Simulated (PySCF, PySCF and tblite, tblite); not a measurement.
# C5H11NS: a path driven as rotation about a bond, and NMR exchange

Aim: the barrier and rate of rotation about a bond in C5H11NS (`CCN(C)C(C)=S`), and what it does to NMR lines.

Computed with tblite 0.8.0 (tight binding) and PySCF 2.14.0 (DFT, with response routines of our own); each step states its level. Atoms count from 0 throughout.

## Step 1: The molecule as given

18 atoms, charge 0, multiplicity 1; geometry from: force field or distance geometry start.

Bonds of the start (Å): C0–C1 1.51, C0–H7 1.10, C0–H8 1.09, C0–H9 1.09, C1–H10 1.10, C1–H11 1.10, C1–N2 1.48, C3–H12 1.09, C3–H13 1.09, C3–H14 1.10, C4–C5 1.52, C4–S6 1.68, C5–H15 1.09, C5–H16 1.10, C5–H17 1.09, N2–C3 1.47, N2–C4 1.39.

## Step 2: GFN2-xTB relaxation, start minimum

The job: settings as JSON, then the geometry in Å.

```
{"job": {"xc": "GFN2-xTB", "basis": "xTB", "kind": "relax"}, "charge": 0, "multiplicity": 1}
C     -2.018500     1.156400     0.561500
C     -1.233900    -0.002800     1.116400
N      0.018200    -0.256300     0.370700
C     -0.144200    -1.140600    -0.786600
C      1.240000     0.301200     0.738600
C      2.459800    -0.159200    -0.046200
S      1.477400     1.451400     1.941500
H     -2.930400     1.319400     1.155100
H     -2.317400     0.969200    -0.473800
H     -1.451300     2.085800     0.583300
H     -1.836300    -0.923800     1.098800
H     -1.003700     0.174500     2.181500
H     -1.083000    -0.919400    -1.289400
H      0.675400    -1.051500    -1.499500
H     -0.180200    -2.167700    -0.404500
H      2.468600    -1.248400    -0.117600
H      3.400900     0.138100     0.448100
H      2.449700     0.279900    -1.044200
```

Command:

```console
$ OMP_NUM_THREADS=1 python ens_run.py task.json out
```

This one command runs the whole study; its stages follow in the order run.

The program printed:

```text
step      E/eV     max force
  0    -611.75017    1.543
  1    -611.83558    0.952
  2    -611.87824    0.428
  3    -611.90686    0.436
  4    -611.92912    0.397
  5    -611.94413    0.313
  6    -611.95476    0.287
  7    -611.96068    0.202
  8    -611.96372    0.140
  9    -611.96621    0.123
 10    -611.96904    0.152
 11    -611.97201    0.153
 12    -611.97463    0.102
 13    -611.97668    0.110
 14    -611.97831    0.111
 15    -611.97964    0.098
 16    -611.98053    0.061
 17    -611.98099    0.044
 18    -611.98125    0.036
 19    -611.98145    0.035
 20    -611.98166    0.032
 21    -611.98188    0.035
 22    -611.98212    0.034
 23    -611.98236    0.044
 24    -611.98262    0.045
 25    -611.98288    0.037
 26    -611.98313    0.039
 27    -611.98337    0.033
 28    -611.98360    0.033
 29    -611.98385    0.035
 30    -611.98411    0.035
 31    -611.98436    0.041
 32    -611.98464    0.052
 33    -611.98496    0.049
 34    -611.98533    0.049
 35    -611.98572    0.056
 36    -611.98612    0.055
 37    -611.98658    0.062
 38    -611.98711    0.058
 39    -611.98756    0.046
 40    -611.98782    0.037
 41    -611.98799    0.036
 42    -611.98819    0.036
 43    -611.98844    0.041
 44    -611.98869    0.043
 45    -611.98888    0.033
 46    -611.98904    0.033
 47    -611.98919    0.032
 48    -611.98933    0.028
 49    -611.98945    0.021
 50    -611.98957    0.034
 51    -611.98969    0.037
 52    -611.98983    0.037
 53    -611.98997    0.031
 54    -611.99007    0.028
 55    -611.99020    0.033
 56    -611.99042    0.041
 57    -611.99068    0.038
 58    -611.99096    0.036
 59    -611.99122    0.035
 60    -611.99150    0.042
 61    -611.99178    0.042
 62    -611.99194    0.045
 63    -611.99216    0.041
 64    -611.99231    0.036
 65    -611.99260    0.034
 66    -611.99291    0.045
 67    -611.99335    0.044
 68    -611.99365    0.035
 69    -611.99377    0.053
 70    -611.99387    0.031
 71    -611.99396    0.026
 72    -611.99415    0.022
 73    -611.99421    0.020
 74    -611.99434    0.022
 75    -611.99445    0.024
 76    -611.99459    0.027
 77    -611.99469    0.028
 78    -611.99479    0.026
 79    -611.99491    0.025
 80    -611.99502    0.038
 81    -611.99516    0.028
 82    -611.99529    0.021
 83    -611.99545    0.027
 84    -611.99557    0.028
 85    -611.99576    0.026
 86    -611.99588    0.021
 87    -611.99596    0.019
 88    -611.99601    0.018
 89    -611.99607    0.015
 90    -611.99612    0.013
 91    -611.99617    0.014
 92    -611.99619    0.013
 93    -611.99622    0.013
 94    -611.99624    0.016
 95    -611.99628    0.017
 96    -611.99632    0.017
 97    -611.99640    0.016
 98    -611.99650    0.024
 99    -611.99664    0.031
100    -611.99685    0.035
101    -611.99711    0.033
102    -611.99741    0.034
103    -611.99769    0.043
104    -611.99798    0.053
105    -611.99818    0.051
106    -611.99655    0.202
107    -611.99846    0.022
108    -611.99855    0.019
109    -611.99869    0.022
110    -611.99874    0.017
111    -611.99882    0.010
112    -611.99884    0.009
113    -611.99887    0.011
114    -611.99888    0.015
115    -611.99890    0.015
116    -611.99891    0.012
117    -611.99893    0.008
118    -611.99894    0.011
119    -611.99897    0.014
120    -611.99900    0.012
121    -611.99903    0.015
122    -611.99905    0.015
123    -611.99909    0.017
124    -611.99913    0.020
125    -611.99918    0.015
126    -611.99922    0.012
127    -611.99923    0.015
128    -611.99926    0.011
129    -611.99928    0.008
130    -611.99929    0.007
131    -611.99930    0.007
132    -611.99931    0.007
133    -611.99932    0.007
134    -611.99932    0.007
135    -611.99933    0.006
136    -611.99934    0.004
137    -611.99934    0.003
138    -611.99934    0.003
```

The energy fell by 0.249 eV, and the atoms moved 0.34 Å (root mean square).

## Step 3: Relaxed scan, rotation

The job: settings as JSON, then the geometry in Å.

```
{"job": {"xc": "GFN2-xTB", "basis": "xTB", "coordinate": [["t", [5, 4, 2, 1], 0.25], ["t", [5, 4, 2, 3], 0.25], ["t", [6, 4, 2, 1], 0.25], ["t", [6, 4, 2, 3], 0.25]], "kind": "drive"}, "charge": 0, "multiplicity": 1}
C     -1.931551     1.210240     0.473659
C     -1.220625     0.028388     1.126447
N     -0.006329    -0.324462     0.420757
C     -0.144630    -1.121758    -0.774989
C      1.179613     0.176288     0.799484
C      2.385633    -0.201304    -0.001702
S      1.349695     1.170175     2.104326
H     -2.834969     1.448898     1.027492
H     -2.201919     0.983403    -0.555619
H     -1.279321     2.079778     0.482187
H     -1.874233    -0.847891     1.150888
H     -0.943323     0.291160     2.149781
H     -1.179842    -1.440011    -0.870917
H      0.126436    -0.553486    -1.668680
H      0.487252    -2.011184    -0.727646
H      2.532117    -1.281495    -0.000649
H      3.260916     0.271002     0.434750
H      2.286321     0.128577    -1.035860
```

The program printed:

```text
point  coordinate     E/eV
  0     13.100     -611.95962
  1     27.500     -611.84796
  2     41.900     -611.66811
  3     56.600     -611.42992
  4     71.900     -611.18437
  5     88.200     -611.01364
  6    105.000     -611.18501
  7    120.700     -611.41251
  8    135.400     -611.61064
  9    150.100     -611.78755
 10    164.600     -611.92810
 11    178.900     -611.96953
```

The highest point is number 5, 21.8 kcal/mol above the first.

## Step 4: Nudged elastic band, leg 1

The job, as its differences from that of step 3:

```diff
@@ -1,2 +1,2 @@
-{"job": {"xc": "GFN2-xTB", "basis": "xTB", "coordinate": [["t", [5, 4, 2, 1], 0.25], ["t", [5, 4, 2, 3], 0.25], ["t", [6, 4, 2, 1], 0.25], ["t", [6, 4, 2, 3], 0.25]], "kind": "drive"}, "charge": 0, "multiplicity": 1}
+{"job": {"xc": "GFN2-xTB", "basis": "xTB", "kind": "neb"}, "charge": 0, "multiplicity": 1}
 C     -1.931551     1.210240     0.473659
```

The program printed:

```text
image   E - E0 / eV
  0       0.0000
  1       0.2912
  2       0.9918
  3       0.6835
  4       0.3101
  5       0.1199
  6       0.0277
```

The highest point is number 2, 22.9 kcal/mol above the first.

## Step 5: Saddle search, leg 1

The job: settings as JSON, then the geometry in Å.

```
{"job": {"xc": "GFN2-xTB", "basis": "xTB", "kind": "saddle"}, "charge": 0, "multiplicity": 1}
C     -1.497858     1.265957    -0.268333
C     -1.086664     0.240788     0.793096
N     -0.081812    -0.737080     0.432033
C     -0.357705    -1.596240    -0.694198
C      1.261335    -0.434155     0.701011
C      2.005513     0.570468    -0.119385
S      1.998810    -1.222730     1.916372
H     -2.319507     1.861287     0.122654
H     -1.835813     0.770733    -1.174866
H     -0.683936     1.941063    -0.520967
H     -1.978103    -0.328456     1.083415
H     -0.720111     0.759981     1.682480
H     -1.356598    -2.016109    -0.568665
H     -0.309137    -1.085467    -1.667253
H      0.362257    -2.414384    -0.696969
H      2.318730     0.097679    -1.053072
H      2.896417     0.901195     0.408414
H      1.384182     1.425470    -0.375767
```

The program printed:

```text
step      E/eV     max force
  0    -611.00757   0.0486
  1    -611.01892   0.0851
  2    -611.02225   0.2690
  3    -611.02149   0.0535
  4    -611.02420   0.0917
  5    -611.02749   0.1188
  6    -611.03086   0.0727
  7    -611.03391   0.1641
  8    -611.03246   0.0446
  9    -611.03459   0.0645
 10    -611.03655   0.0751
 11    -611.03839   0.0541
 12    -611.04037   0.0976
 13    -611.03941   0.0332
 14    -611.04066   0.0392
 15    -611.04181   0.0454
 16    -611.04288   0.0342
 17    -611.04403   0.0603
 18    -611.04492   0.0745
 19    -611.04572   0.0406
 20    -611.04593   0.0908
 21    -611.04611   0.0267
 22    -611.04634   0.0312
 23    -611.04642   0.0051
 24    -611.04641   0.0185
 25    -611.04643   0.0033
lowest wavenumbers (cm-1): -130.4 75.0 148.0 182.2 193.4 200.3
```

Point group C1; 1 imaginary mode, 130i cm⁻¹, carried by C5, S6, C3, C0. Steps downhill from it reached both ends.

## Step 6: Saddle search, other pyramid

The job: settings as JSON, then the geometry in Å.

```
{"job": {"xc": "GFN2-xTB", "basis": "xTB", "kind": "saddle"}, "charge": 0, "multiplicity": 1}
C     -0.403635    -3.254941     1.072912
C     -0.325804    -2.136531     0.029214
N     -0.099664    -0.788179     0.517832
C     -1.045312    -0.294699     1.495012
C      1.237150    -0.412006     0.750250
C      1.910465     0.589865    -0.132164
S      2.021118    -1.088243     2.000552
H     -0.603166    -4.196276     0.567014
H     -1.210744    -3.069704     1.777431
H      0.526155    -3.357119     1.626019
H     -1.271889    -2.108045    -0.522809
H      0.471081    -2.353679    -0.686958
H     -2.050361    -0.471122     1.113614
H     -0.956038    -0.762784     2.485856
H     -0.898896     0.779714     1.605175
H      1.621224     0.454552    -1.173049
H      2.989781     0.510916    -0.033524
H      1.616363     1.595693     0.173703
```

The program printed:

```text
step      E/eV     max force
  0    -611.08491   0.9409
  1    -611.16035   0.3203
  2    -611.17170   0.3220
  3    -611.17232   0.2037
  4    -611.17488   0.0951
  5    -611.17554   0.1567
  6    -611.17839   0.0496
  7    -611.17878   0.0402
  8    -611.17898   0.0201
  9    -611.17904   0.0183
 10    -611.17907   0.0051
 11    -611.17909   0.0014
lowest wavenumbers (cm-1): -119.4 102.6 113.4 178.3 190.2 211.5
```

Point group C1; 1 imaginary mode, 119i cm⁻¹, carried by C5, S6, C3, C0. Steps downhill from it reached both ends.


## Step 7: Shieldings, start: PBE0/pcSseg-1

The job: settings as JSON, then the geometry in Å.

```
{"job": {"kind": "nmr", "xc": "PBE0", "basis": "pcSseg-1", "pop": false}, "charge": 0, "multiplicity": 1}
C     -1.931551     1.210240     0.473659
C     -1.220625     0.028388     1.126447
N     -0.006329    -0.324462     0.420757
C     -0.144630    -1.121758    -0.774989
C      1.179613     0.176288     0.799484
C      2.385633    -0.201304    -0.001702
S      1.349695     1.170175     2.104326
H     -2.834969     1.448898     1.027492
H     -2.201919     0.983403    -0.555619
H     -1.279321     2.079778     0.482187
H     -1.874233    -0.847891     1.150888
H     -0.943323     0.291160     2.149781
H     -1.179842    -1.440011    -0.870917
H      0.126436    -0.553486    -1.668680
H      0.487252    -2.011184    -0.727646
H      2.532117    -1.281495    -0.000649
H      3.260916     0.271002     0.434750
H      2.286321     0.128577    -1.035860
```

The program printed:

```text
coarse grid: 14936 points
cycle   1  E = -649.4898105009  dE =  8.145e-01  |g| = 4.754e-01  |ddm| = 3.698e+00
cycle   2  E = -649.3770337179  dE =  1.128e-01  |g| = 8.240e-01  |ddm| = 1.603e+00
cycle   3  E = -649.5525624059  dE = -1.755e-01  |g| = 1.704e-01  |ddm| = 1.104e+00
cycle   4  E = -649.5597870066  dE = -7.225e-03  |g| = 3.730e-02  |ddm| = 2.120e-01
cycle   5  E = -649.5601354353  dE = -3.484e-04  |g| = 8.346e-03  |ddm| = 5.036e-02
cycle   6  E = -649.5601507833  dE = -1.535e-05  |g| = 3.923e-03  |ddm| = 1.219e-02
cycle   7  E = -649.5601539711  dE = -3.188e-06  |g| = 9.914e-04  |ddm| = 3.729e-03
final grid: 137872 points
cycle   8  E = -649.6035058638  dE = -4.342e-05  |g| = 1.095e-02  |ddm| = 3.480e-02
cycle   9  E = -649.6034543367  dE =  5.153e-05  |g| = 1.726e-02  |ddm| = 2.972e-02
cycle  10  E = -649.6035345713  dE = -8.023e-05  |g| = 3.329e-03  |ddm| = 2.274e-02
cycle  11  E = -649.6035372773  dE = -2.706e-06  |g| = 2.991e-04  |ddm| = 3.333e-03
cycle  12  E = -649.6035372927  dE = -1.540e-08  |g| = 1.520e-04  |ddm| = 4.831e-04
cycle  13  E = -649.6035372975  dE = -4.768e-09  |g| = 5.624e-05  |ddm| = 1.552e-04
cycle  14  E = -649.6035372982  dE = -7.201e-10  |g| = 9.367e-06  |ddm| = 5.941e-05
converged SCF energy = -649.6035372982

GIAO shielding tensors (ppm)
atom      isotropic    diamagn.    paramagn.     s11        s22        s33       span
  0 C      174.913     247.956     -73.042    155.261    182.328    187.150     31.889
  1 C      133.373     245.507    -112.134    111.556    119.838    168.726     57.171
  2 N       99.967     333.770    -233.803    -41.822    166.110    175.613    217.435
  3 C      147.681     248.818    -101.137    125.641    136.269    181.134     55.493
  4 C      -19.973     254.684    -274.657   -163.501    -15.093    118.675    282.176
  5 C      152.481     249.409     -96.928    128.234    146.736    182.474     54.240
  6 S      159.749    1058.377    -898.628   -240.549    141.888    577.908    818.457
  7 H       30.979      28.419       2.560     26.567     27.493     38.877     12.310
  8 H       30.781      31.100      -0.319     26.196     30.158     35.989      9.793
  9 H       30.051      30.477      -0.426     24.996     30.397     34.760      9.764
 10 H       29.046      31.234      -2.187     24.042     28.800     34.297     10.255
 11 H       25.838      30.663      -4.825     20.857     27.278     29.379      8.522
 12 H       28.734      31.710      -2.976     23.752     28.500     33.950     10.199
 13 H       28.554      32.255      -3.701     25.252     26.235     34.175      8.923
 14 H       28.309      31.372      -3.063     24.057     26.995     33.875      9.819
 15 H       29.204      29.836      -0.632     24.860     28.645     34.108      9.248
 16 H       28.574      29.126      -0.551     23.294     29.774     32.655      9.361
 17 H       29.386      30.724      -1.338     25.147     28.989     34.023      8.876
```

Run time: 24 s. Hardware: 1 thread of Intel Xeon at 2.80GHz, shared host; peak memory 0.84 GiB.

This run: HOMO -5.70 eV, LUMO -0.51 eV; dipole 4.97 D.

## Step 8: Shieldings: PBE0/pcSseg-1

The job: settings as JSON, then the geometry in Å.

```
{"job": {"kind": "nmr", "xc": "PBE0", "basis": "pcSseg-1", "pop": false}, "charge": 0, "multiplicity": 1}
C     -0.420930    -3.212072     1.051663
C     -0.355239    -2.103606     0.001745
N     -0.087828    -0.750098     0.478433
C     -0.995510    -0.283165     1.510881
C      1.264601    -0.481378     0.781556
C      1.878806     0.550073    -0.097546
S      2.107050    -1.195157     1.978237
H     -0.570119    -4.166651     0.553512
H     -1.246738    -3.049205     1.739472
H      0.504485    -3.260157     1.619894
H     -1.310626    -2.050397    -0.531280
H      0.424470    -2.339169    -0.728169
H     -2.015476    -0.482322     1.186834
H     -0.823480    -0.758910     2.484362
H     -0.866977     0.793547     1.625356
H      1.839100     0.210220    -1.132862
H      2.908275     0.747526     0.187057
H      1.293963     1.468333    -0.043064
```

The program printed:

```text
coarse grid: 14936 points
cycle   1  E = -649.4639051325  dE =  7.431e-01  |g| = 4.593e-01  |ddm| = 3.720e+00
cycle   2  E = -649.3999649165  dE =  6.394e-02  |g| = 7.006e-01  |ddm| = 1.058e+00
cycle   3  E = -649.5147096522  dE = -1.147e-01  |g| = 1.773e-01  |ddm| = 7.675e-01
cycle   4  E = -649.5226946457  dE = -7.985e-03  |g| = 4.577e-02  |ddm| = 2.369e-01
cycle   5  E = -649.5232355103  dE = -5.409e-04  |g| = 1.071e-02  |ddm| = 6.234e-02
cycle   6  E = -649.5232594089  dE = -2.390e-05  |g| = 3.530e-03  |ddm| = 1.440e-02
cycle   7  E = -649.5232618611  dE = -2.452e-06  |g| = 8.875e-04  |ddm| = 3.723e-03
final grid: 137872 points
cycle   8  E = -649.5673145682  dE = -3.792e-05  |g| = 1.136e-02  |ddm| = 3.400e-02
cycle   9  E = -649.5672425075  dE =  7.206e-05  |g| = 1.953e-02  |ddm| = 3.101e-02
cycle  10  E = -649.5673451020  dE = -1.026e-04  |g| = 3.723e-03  |ddm| = 2.389e-02
cycle  11  E = -649.5673486272  dE = -3.525e-06  |g| = 2.294e-04  |ddm| = 3.507e-03
cycle  12  E = -649.5673486401  dE = -1.286e-08  |g| = 7.725e-05  |ddm| = 4.401e-04
cycle  13  E = -649.5673486414  dE = -1.319e-09  |g| = 2.890e-05  |ddm| = 1.033e-04
cycle  14  E = -649.5673486416  dE = -1.801e-10  |g| = 6.221e-06  |ddm| = 3.054e-05
converged SCF energy = -649.5673486416

GIAO shielding tensors (ppm)
atom      isotropic    diamagn.    paramagn.     s11        s22        s33       span
  0 C      176.398     246.893     -70.495    162.494    181.029    185.670     23.176
  1 C      132.463     244.198    -111.735    100.349    128.384    168.655     68.306
  2 N      176.499     329.628    -153.128    106.418    197.507    225.574    119.156
  3 C      142.486     247.473    -104.987    108.299    137.918    181.239     72.940
  4 C      -96.797     256.616    -353.413   -302.752    -93.530    105.891    408.643
  5 C      139.455     246.766    -107.311    112.839    121.228    184.299     71.460
  6 S     -465.918    1057.463   -1523.381  -1444.789   -588.959    635.995   2080.784
  7 H       31.361      26.902       4.459     27.048     28.220     38.815     11.767
  8 H       30.217      29.132       1.085     26.207     29.796     34.649      8.443
  9 H       29.225      29.865      -0.640     22.792     29.621     35.263     12.471
 10 H       28.621      31.920      -3.299     22.897     28.664     34.301     11.404
 11 H       28.970      31.709      -2.739     23.057     29.871     33.981     10.924
 12 H       29.205      31.903      -2.698     26.196     26.388     35.030      8.834
 13 H       28.830      31.212      -2.382     24.966     28.082     33.444      8.478
 14 H       29.198      31.572      -2.374     24.426     27.698     35.470     11.044
 15 H       28.717      30.159      -1.442     25.512     28.069     32.570      7.059
 16 H       28.301      29.918      -1.616     24.698     28.623     31.584      6.886
 17 H       28.666      30.362      -1.697     25.460     27.970     32.567      7.107
```

Wall time 32 s (1 thread of Intel Xeon at 2.80GHz, shared host); peak memory 0.86 GiB.

This run: HOMO -6.16 eV, LUMO -1.98 eV; dipole 2.09 D.

The fields below are evaluated on a grid from the run's orbitals.

Frontier orbitals at PBE0/pcSseg-1, with the share of their density that lies nearest to each atom:

| orbital | energy (eV) | lies on |
| --- | --- | --- |
| HOMO | -6.16 | S6 48 %; N2 32 % |
| LUMO | -1.98 | C4 43 %; S6 38 % |

ELF in a plane through or near 5 of the atoms.

Values, 10 rows by 14 columns:
```
0.00 0.00 0.00 0.00 0.00 0.00 0.00 0.00 0.00 0.00 0.00 0.00 0.00 0.00
0.00 0.00 0.00 0.00 0.00 0.00 0.04 0.00 0.00 0.00 0.00 0.00 0.00 0.00
0.00 0.00 0.00 0.00 0.00 0.96 0.99 0.22 0.11 0.02 0.00 0.00 0.00 0.00
0.00 0.00 0.00 0.03 0.00 0.54 0.95 0.38 0.61 0.02 0.01 0.00 0.00 0.00
0.00 0.00 0.11 0.87 0.48 0.15 0.31 0.67 0.06 0.59 0.99 0.75 0.00 0.00
0.00 0.00 0.24 0.72 0.35 0.64 0.67 0.44 0.39 0.45 0.86 0.21 0.01 0.00
0.00 0.01 0.88 0.97 0.60 0.44 0.51 0.03 0.27 0.52 0.97 0.91 0.02 0.00
0.00 0.00 0.03 0.12 0.02 0.02 0.07 0.01 0.01 0.11 0.86 0.63 0.00 0.00
0.00 0.00 0.00 0.00 0.00 0.00 0.00 0.00 0.00 0.00 0.00 0.00 0.00 0.00
0.00 0.00 0.00 0.00 0.00 0.00 0.00 0.00 0.00 0.00 0.00 0.00 0.00 0.00
```
The map spans 11.5 Å across and 9.7 Å up, centred on the molecule. Atoms in the plane (x, y in Å): C0 (2.1, -0.7), C3 (0.2, 1.7), C4 (-1.1, -0.3), H8 (2.6, 0.3), H14 (-0.7, 2.3).

On the surface of density 0.002 e/bohr³ the electrostatic potential runs from -1.05 V near S6 to 0.83 V near H17.

(Continued in part 2 of 2.)
